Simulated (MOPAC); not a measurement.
# C2H8GeS (SMILES C[S][GeH2][CH3]): PM3

What is the vertical ionisation energy of C2H8GeS at PM3? 

The results are computed with MOPAC 23.2.5.

6 further runs of the same task are left out: 6 set aside as unsound or not needed.

## 1. The system as given

The species is C2H8GeS (12 atoms), meant as a singlet with charge 0. As SMILES, `C[S][GeH2][CH3]`. The shape was relaxed beforehand at PM3. This is one conformer, not always the lowest.

Bond lengths: C1–S2 1.799 Å, S2–Ge3 2.308 Å, Ge3–C4 1.956 Å, C1–H5 1.098 Å, C1–H6 1.096 Å, C1–H7 1.096 Å, Ge3–H8 1.508 Å, Ge3–H9 1.506 Å, C4–H10 1.090 Å, C4–H11 1.090 Å, C4–H12 1.091 Å. Some angles: C1–S2–Ge3 104.1°, S2–Ge3–C4 111.5°, S2–C1–H5 106.9°, S2–C1–H6 113.2°, S2–C1–H7 113.4°, S2–Ge3–H8 106.1°, S2–Ge3–H9 111.7°, C4–Ge3–H8 109.9°, C4–Ge3–H9 108.8°, Ge3–C4–H10 110.5°.

## 2. Vibrational wavenumbers at PM3

mol.mop

```
THERMO(200,600,200) FORCE SINGLET PM3 AUX(PRECISION=6) THREADS=1
C2H8GeS charge 0
C[S][GeH2][CH3]
C 0.432524 1 2.137012 1 0.240960 1
S -0.741727 1 1.431405 1 -0.925267 1
Ge -1.071084 1 -0.719826 1 -0.156647 1
C 0.579931 1 -1.766655 1 -0.221668 1
H 0.701098 1 3.131779 1 -0.139148 1
H 0.017924 1 2.266581 1 1.246665 1
H 1.357039 1 1.555984 1 0.333491 1
H -2.106284 1 -1.334914 1 -1.064044 1
H -1.598497 1 -0.732476 1 1.254340 1
H 0.417079 1 -2.761671 1 0.193275 1
H 0.922679 1 -1.871611 1 -1.251287 1
H 1.360607 1 -1.271668 1 0.357461 1
```

Launch:

```sh
$ mopac mol.mop
```

mol.out:

```text
MOPAC v23.2.5
PM3 CALCULATION RESULTS

 *  PM3        - The PM3 Hamiltonian to be used
 *  SINGLET    - SPIN STATE DEFINED AS A SINGLET
 *  FORCE      - FORCE CALCULATION SPECIFIED
 *  THREADS=1  - MULTI-THREADING NOT USED
 *  AUX        - OUTPUT AUXILIARY INFORMATION
 *  THERMO     - THERMODYNAMIC QUANTITIES TO BE CALCULATED
THERMO(200,600,200) FORCE SINGLET PM3 AUX(PRECISION=6) THREADS=1
 C2H8GeS charge 0
 C[S][GeH2][CH3]
   ATOM   CHEMICAL          X               Y               Z
  NUMBER   SYMBOL      (ANGSTROMS)     (ANGSTROMS)     (ANGSTROMS)

     1       C          0.43252400  *   2.13701200  *   0.24096000  *
     2       S         -0.74172700  *   1.43140500  *  -0.92526700  *
     3      Ge         -1.07108400  *  -0.71982600  *  -0.15664700  *
[... 8 lines of this table left out ...]
    12       H          1.36060700  *  -1.27166800  *   0.35746100  *

          CARTESIAN COORDINATES

    NO.       ATOM           X           Y           Z

     1         C          0.4325      2.1370      0.2410
     2         S         -0.7417      1.4314     -0.9253
     3        Ge         -1.0711     -0.7198     -0.1566
[... 8 lines of this table left out ...]
    12         H          1.3606     -1.2717      0.3575

           Empirical Formula: C2 H8 S Ge  =    12 atoms

      MOLECULAR POINT GROUP   :   C1

 SINGLET STATE CALCULATION

      RHF CALCULATION, NO. OF DOUBLY OCCUPIED LEVELS = 13

          HEAT OF FORMATION =      -2.155601 KCALS/MOLE

          CARTESIAN COORDINATE DERIVATIVES

   NUMBER  ATOM         X            Y            Z

     1       C     -0.014877    -0.008750     0.006441
     2       S     -0.012784     0.004671     0.011395
     3      Ge     -0.002859     0.007560    -0.014839
[... 8 lines of this table left out ...]
    12       H     -0.031902     0.000305     0.003962

 DIPOLE           X         Y         Z       TOTAL
 POINT-CHG.    -0.431     0.710    -0.217     0.858
 HYBRID        -1.101     0.818    -0.139     1.378
 SUM           -1.532     1.528    -0.356     2.193

          GRADIENT NORM =   0.06630

          MOLECULAR WEIGHT =  136.74

          ROTATIONAL CONSTANTS IN CM(-1)

          A =    0.20325621   B =    0.06651449   C =    0.05709453

           PRINCIPAL MOMENTS OF INERTIA IN UNITS OF 10**(-40)*GRAM-CM**2

          A =      137.7215   B =      420.8519   C =      490.2878

          ORIENTATION OF MOLECULE IN FORCE CALCULATION

    NO.       ATOM         X         Y         Z

     1          C      -1.8955   -1.5753    0.1760
     2          S      -0.0964   -1.5753    0.1760
     3         Ge       0.4641    0.6637    0.1760
[... 8 lines of this table left out ...]
    12          H      -1.2399    1.4392   -1.5495

    FIRST DERIVATIVES WILL BE USED IN THE CALCULATION OF SECOND DERIVATIVES

          ESTIMATED TIME TO COMPLETE CALCULATION =        0.56 SECONDS

    FOR POINT-GROUP C1   THERE ARE   1 UNIQUE SYMMETRY FUNCTIONS.

 STEP:   1 TIME =     0.01 SECS, INTEGRAL =      0.01 TIME LEFT: 172799.98
 STEP:   2 TIME =     0.01 SECS, INTEGRAL =      0.02 TIME LEFT: 172799.98
 STEP:   3 TIME =     0.01 SECS, INTEGRAL =      0.02 TIME LEFT: 172799.97
 STEP:   4 TIME =     0.00 SECS, INTEGRAL =      0.03 TIME LEFT: 172799.96
 STEP:   5 TIME =     0.00 SECS, INTEGRAL =      0.03 TIME LEFT: 172799.96
 STEP:   6 TIME =     0.01 SECS, INTEGRAL =      0.04 TIME LEFT: 172799.95
 STEP:   7 TIME =     0.01 SECS, INTEGRAL =      0.05 TIME LEFT: 172799.95
 STEP:   8 TIME =     0.01 SECS, INTEGRAL =      0.05 TIME LEFT: 172799.94
 STEP:   9 TIME =     0.01 SECS, INTEGRAL =      0.06 TIME LEFT: 172799.93
 STEP:  10 TIME =     0.00 SECS, INTEGRAL =      0.07 TIME LEFT: 172799.93
 STEP:  11 TIME =     0.00 SECS, INTEGRAL =      0.07 TIME LEFT: 172799.92
 STEP:  12 TIME =     0.01 SECS, INTEGRAL =      0.08 TIME LEFT: 172799.91
 STEP:  13 TIME =     0.01 SECS, INTEGRAL =      0.09 TIME LEFT: 172799.91
 STEP:  14 TIME =     0.00 SECS, INTEGRAL =      0.09 TIME LEFT: 172799.90
 STEP:  15 TIME =     0.00 SECS, INTEGRAL =      0.09 TIME LEFT: 172799.90
 STEP:  16 TIME =     0.01 SECS, INTEGRAL =      0.10 TIME LEFT: 172799.89
 STEP:  17 TIME =     0.00 SECS, INTEGRAL =      0.11 TIME LEFT: 172799.89
 STEP:  18 TIME =     0.00 SECS, INTEGRAL =      0.11 TIME LEFT: 172799.88
 STEP:  19 TIME =     0.00 SECS, INTEGRAL =      0.11 TIME LEFT: 172799.88
 STEP:  20 TIME =     0.00 SECS, INTEGRAL =      0.12 TIME LEFT: 172799.88
 STEP:  21 TIME =     0.01 SECS, INTEGRAL =      0.12 TIME LEFT: 172799.87
 STEP:  22 TIME =     0.00 SECS, INTEGRAL =      0.13 TIME LEFT: 172799.86
 STEP:  23 TIME =     0.00 SECS, INTEGRAL =      0.13 TIME LEFT: 172799.86
 STEP:  24 TIME =     0.01 SECS, INTEGRAL =      0.14 TIME LEFT: 172799.85
 STEP:  25 TIME =     0.01 SECS, INTEGRAL =      0.15 TIME LEFT: 172799.84
 STEP:  26 TIME =     0.01 SECS, INTEGRAL =      0.16 TIME LEFT: 172799.84
 STEP:  27 TIME =     0.00 SECS, INTEGRAL =      0.16 TIME LEFT: 172799.83
 STEP:  28 TIME =     0.00 SECS, INTEGRAL =      0.16 TIME LEFT: 172799.83
 STEP:  29 TIME =     0.01 SECS, INTEGRAL =      0.17 TIME LEFT: 172799.82
 STEP:  30 TIME =     0.00 SECS, INTEGRAL =      0.18 TIME LEFT: 172799.82
 STEP:  31 TIME =     0.00 SECS, INTEGRAL =      0.18 TIME LEFT: 172799.81
 STEP:  32 TIME =     0.00 SECS, INTEGRAL =      0.18 TIME LEFT: 172799.81
 STEP:  33 TIME =     0.01 SECS, INTEGRAL =      0.19 TIME LEFT: 172799.80
 STEP:  34 TIME =     0.00 SECS, INTEGRAL =      0.20 TIME LEFT: 172799.80
 STEP:  35 TIME =     0.01 SECS, INTEGRAL =      0.20 TIME LEFT: 172799.79
 STEP:  36 TIME =     0.00 SECS, INTEGRAL =      0.21 TIME LEFT: 172799.79

[... 22 lines left out ...]
          HEAT OF FORMATION =      -2.155601 KCALS/MOLE
[... 45 lines left out ...]
           MASS-WEIGHTED COORDINATE ANALYSIS (NORMAL COORDINATES)
[... 45 lines left out ...]
 TRANSITION DIPOLE   0.2325         Ge 3 -- C  4         +14.5% (999.0%)      0.1%
[... 7 lines left out ...]
 TRANSITION DIPOLE   0.0405         C  4 -- H 10         +27.8% (691.6%)      1.2%
[... 7 lines left out ...]
 TRANSITION DIPOLE   0.0306         C  1 -- H  6         +17.7% (436.2%)      1.0%
[... 7 lines left out ...]
 TRANSITION DIPOLE   0.1168         C  1 -- H  7         +15.2% (360.9%)      4.6%
[... 7 lines left out ...]
 TRANSITION DIPOLE   0.1699         C  1 -- H  7         +17.7% (274.4%)     17.8%
[... 7 lines left out ...]
 TRANSITION DIPOLE   0.3841         C  1 -- S  2         +21.7% ( 78.6%)      0.2%
[... 7 lines left out ...]
 TRANSITION DIPOLE   0.0828         Ge 3 -- H  9         +29.2% ( 88.6%)     11.4%
[... 7 lines left out ...]
 TRANSITION DIPOLE   0.1562         C  4 -- H 12         +12.2% ( 46.7%)     20.1%
[... 7 lines left out ...]
 TRANSITION DIPOLE   0.1333         C  4 -- H 11         +19.2% ( 80.5%)     12.8%
[... 7 lines left out ...]
 TRANSITION DIPOLE   0.2134         C  4 -- H 10         +18.1% ( 63.9%)     17.3%
[... 7 lines left out ...]
 TRANSITION DIPOLE   0.1572         Ge 3 -- H  9         +39.1% ( 55.7%)      0.7%
[... 7 lines left out ...]
 TRANSITION DIPOLE   0.5632         C  1 -- H  6         +20.4% ( 82.4%)      8.9%
[... 7 lines left out ...]
 TRANSITION DIPOLE   0.1377         C  4 -- H 12         +24.9% ( 71.3%)      6.1%
[... 7 lines left out ...]
 TRANSITION DIPOLE   0.1086         C  4 -- H 12         +33.5% ( 81.7%)      8.6%
[... 7 lines left out ...]
 TRANSITION DIPOLE   0.2200         C  1 -- H  5         +30.0% ( 75.0%)      5.1%
[... 7 lines left out ...]
 TRANSITION DIPOLE   0.2056         C  1 -- H  5         +27.6% ( 72.0%)      4.9%
[... 7 lines left out ...]
 TRANSITION DIPOLE   0.3309         C  4 -- H 10         +31.5% ( 52.5%)      1.8%
[... 7 lines left out ...]
 TRANSITION DIPOLE   0.1856         C  1 -- H  7         +31.3% ( 53.8%)      1.7%
[... 5 lines left out ...]
 VIBRATION         19   19A           ATOM PAIR      ENERGY CONTRIBUTION    RADIAL
 FREQUENCY          1379.07         C  1 -- H  5         +53.4% ( 62.9%)      0.0%
 TRANSITION DIPOLE   0.2068         C  1 -- H  7         +22.1% ( 40.5%)      9.3%
 TRAVEL (Ang.)       0.3411         C  1 -- H  6         +19.4% ( 37.9%)     13.4%
 REDUCED MASS        0.4204         C  1 -- S  2          +5.0% ( 19.3%)      0.1%
 EFFECTIVE MASS      1.5577
 FORCE CONSTANT      0.4710

 VIBRATION         20   20A           ATOM PAIR      ENERGY CONTRIBUTION    RADIAL
 FREQUENCY          1390.24         C  1 -- H  6         +45.9% ( 58.6%)      1.5%
 TRANSITION DIPOLE   0.1416         C  1 -- H  7         +42.4% ( 56.4%)      2.3%
 TRAVEL (Ang.)       0.3289         C  1 -- H  5          +6.6% ( 22.3%)     78.6%
 REDUCED MASS        0.4484         C  1 -- S  2          +5.0% ( 19.4%)      4.9%
 EFFECTIVE MASS      1.5608
 FORCE CONSTANT      0.5106

 VIBRATION         21   21A           ATOM PAIR      ENERGY CONTRIBUTION    RADIAL
 FREQUENCY          1399.05         C  4 -- H 12         +52.7% ( 62.0%)      0.1%
 TRANSITION DIPOLE   0.1566         C  4 -- H 11         +27.1% ( 44.5%)      6.1%
 TRAVEL (Ang.)       0.3393         C  4 -- H 10         +15.2% ( 33.3%)     18.7%
 REDUCED MASS        0.4186         Ge 3 -- C  4          +4.9% ( 19.0%)      0.0%
 EFFECTIVE MASS      1.5399
 FORCE CONSTANT      0.4828

 VIBRATION         22   22A           ATOM PAIR      ENERGY CONTRIBUTION    RADIAL
 FREQUENCY          1400.96         C  4 -- H 10         +47.6% ( 58.7%)      0.7%
 TRANSITION DIPOLE   0.1609         C  4 -- H 11         +36.4% ( 51.4%)      2.6%
 TRAVEL (Ang.)       0.3413         C  4 -- H 12         +11.1% ( 28.4%)     37.2%
 REDUCED MASS        0.4132         Ge 3 -- C  4          +4.8% ( 18.7%)      0.0%
 EFFECTIVE MASS      1.5248
 FORCE CONSTANT      0.4778

 VIBRATION         23   23A           ATOM PAIR      ENERGY CONTRIBUTION    RADIAL
 FREQUENCY          1867.93         Ge 3 -- H  9         +54.5% ( 75.1%)     99.6%
 TRANSITION DIPOLE   0.6060         Ge 3 -- H  8         +45.4% ( 68.5%)     99.5%
 TRAVEL (Ang.)       0.2661
 REDUCED MASS        0.5099
 EFFECTIVE MASS      1.2606
 FORCE CONSTANT      1.0483

 VIBRATION         24   24A           ATOM PAIR      ENERGY CONTRIBUTION    RADIAL
 FREQUENCY          1929.68         Ge 3 -- H  8         +54.9% ( 72.7%)     99.8%
 TRANSITION DIPOLE   0.4495         Ge 3 -- H  9         +45.0% ( 65.8%)     99.6%
 TRAVEL (Ang.)       0.2634
 REDUCED MASS        0.5038
 EFFECTIVE MASS      1.1217
 FORCE CONSTANT      1.1054

 VIBRATION         25   25A           ATOM PAIR      ENERGY CONTRIBUTION    RADIAL
 FREQUENCY          3094.03         C  1 -- H  5         +70.4% ( 86.5%)     99.2%
 TRANSITION DIPOLE   0.3661         C  1 -- H  7         +19.7% ( 45.7%)     87.8%
 TRAVEL (Ang.)       0.1958         C  1 -- H  6          +8.9% ( 30.7%)     72.0%
 REDUCED MASS        0.5686         C  1 -- S  2          +0.9% ( 10.0%)      0.3%
 EFFECTIVE MASS      1.4945
 FORCE CONSTANT      3.2068

 VIBRATION         26   26A           ATOM PAIR      ENERGY CONTRIBUTION    RADIAL
 FREQUENCY          3104.28         C  1 -- H  6         +52.2% ( 74.4%)     97.7%
 TRANSITION DIPOLE   0.1474         C  1 -- H  7         +45.0% ( 69.1%)     96.3%
 TRAVEL (Ang.)       0.2081         C  1 -- H  5          +1.9% ( 14.2%)     21.6%
 REDUCED MASS        0.5017         C  1 -- S  2          +0.9% (  9.9%)      0.0%
 EFFECTIVE MASS      1.4956
 FORCE CONSTANT      2.8484

 VIBRATION         27   27A           ATOM PAIR      ENERGY CONTRIBUTION    RADIAL
 FREQUENCY          3160.56         C  4 -- H 12         +67.7% ( 84.7%)     99.2%
 TRANSITION DIPOLE   0.1736         C  4 -- H 10         +22.3% ( 48.6%)     89.5%
 TRAVEL (Ang.)       0.1984         C  4 -- H 11          +9.0% ( 30.8%)     71.8%
 REDUCED MASS        0.5418         Ge 3 -- C  4          +0.9% (  9.8%)      0.0%
 EFFECTIVE MASS      1.4932
 FORCE CONSTANT      3.1888

 VIBRATION         28   28A           ATOM PAIR      ENERGY CONTRIBUTION    RADIAL
 FREQUENCY          3165.08         C  4 -- H 11         +55.1% ( 76.4%)     98.2%
 TRANSITION DIPOLE   0.2107         C  4 -- H 10         +42.0% ( 66.8%)     96.0%
 TRAVEL (Ang.)       0.2050         C  4 -- H 12          +2.0% ( 14.5%)     23.5%
 REDUCED MASS        0.5068         Ge 3 -- C  4          +0.9% (  9.8%)      0.0%
 EFFECTIVE MASS      1.4946
 FORCE CONSTANT      2.9914

 VIBRATION         29   29A           ATOM PAIR      ENERGY CONTRIBUTION    RADIAL
 FREQUENCY          3194.46         C  1 -- H  6         +38.9% ( 60.0%)     98.0%
 TRANSITION DIPOLE   0.2243         C  1 -- H  7         +34.8% ( 56.7%)     97.5%
 TRAVEL (Ang.)       0.2514         C  1 -- H  5         +26.0% ( 49.0%)     95.7%
 REDUCED MASS        0.3339         C  1 -- S  2          +0.2% (  4.0%)     99.0%
 EFFECTIVE MASS      1.1219
 FORCE CONSTANT      2.0075

 VIBRATION         30   30A           ATOM PAIR      ENERGY CONTRIBUTION    RADIAL
 FREQUENCY          3248.40         C  4 -- H 11         +35.6% ( 57.4%)     97.4%
 TRANSITION DIPOLE   0.1196         C  4 -- H 10         +35.2% ( 57.1%)     97.4%
 TRAVEL (Ang.)       0.2509         C  4 -- H 12         +29.1% ( 51.9%)     96.4%
 REDUCED MASS        0.3296         Ge 3 -- C  4          +0.1% (  3.5%)     99.2%
 EFFECTIVE MASS      1.1124
 FORCE CONSTANT      2.0494

      SYMMETRY NUMBER FOR POINT-GROUP C1  =  1

          SYSTEM IS A GROUND STATE

 C[S][GeH2][CH3]
 C2H8GeS charge 0

          MOLECULE IS NOT LINEAR

          THERE ARE 30 GENUINE VIBRATIONS IN THIS SYSTEM
          THIS THERMODYNAMICS CALCULATION IS LIMITED TO
          MOLECULES WHICH HAVE NO INTERNAL ROTATIONS

                    CALCULATED THERMODYNAMIC PROPERTIES
                                          *
   TEMP. (K)   PARTITION FUNCTION   H.O.F.    ENTHALPY  HEAT CAPACITY ENTROPY
                                   KCAL/MOL   CAL/MOLE    CAL/K/MOL  CAL/K/MOL

 298.00  VIB.     0.4129D+03                  3334.6510    20.3138    23.1593
         ROT.     0.1902D+06                   888.2803     2.9808    27.1366
         INT.     0.7851D+08                  4222.9313    23.2946    50.2959
[... 19 lines of this table left out ...]
         TOT.                        8.589   16447.7496    41.6702   115.2944

   *: NOTE: HEATS OF FORMATION ARE RELATIVE TO THE
            ELEMENTS IN THEIR STANDARD STATE AT 298K
              (=  Standard Enthalpy of Formation).

            Hvib:  Zero-point energy is not included.
                   frequencies of less than zero cm-1 are not included.
            Hrot = (3/2)RT
            Htra = (3/2)RT + pV = (5/2)RT

            Heat capacity is Cp, not Cv

           FORCE CONSTANT IN CARTESIAN COORDINATES (Millidynes/A)

    ATOM   CHEMICAL       X               Y               Z
   NUMBER   SYMBOL  FORCE CONSTANT  FORCE CONSTANT  FORCE CONSTANT

      1       C        5.501309        7.769641        7.641819
      2       S        3.688918        2.168537        0.359245
      3      Ge        3.232915        2.721897        3.237420
[... 8 lines of this table left out ...]
     12       H        5.535522        0.714593        0.689397

 *                    *
 * JOB ENDED NORMALLY *
 *                    *

 TOTAL JOB TIME:             0.27 SECONDS

 == MOPAC DONE ==
```

Wall time 0.3 s (1 thread of Arm Neoverse N1, shared host).

(Part 1 of 2 ends here.)
